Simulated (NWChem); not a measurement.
```tsv
	SMILES	formula	geometry optimised at
A	Br[SiH2]Br	SiH2Br2	PBE0/def2-SVP
B	F[Si]F	SiF2, singlet	PBE-D3(BJ)/def2-SVP
C	[C@@H]12C[C@@H](C=C1)CC2	C7H10	PBE-D3(BJ)/def2-SVP
D	C[SiH](C)C	C3H10Si	PBE0/def2-SVP
```

Problem. Rank by dipole moment, lowest first, as NWChem gives it at B3LYP/3-21G. Flexible species stand in one conformer each, which need not be the lowest.

Solution. C (0.31 D), D (0.59 D), B (1.03 D), A (1.54 D)
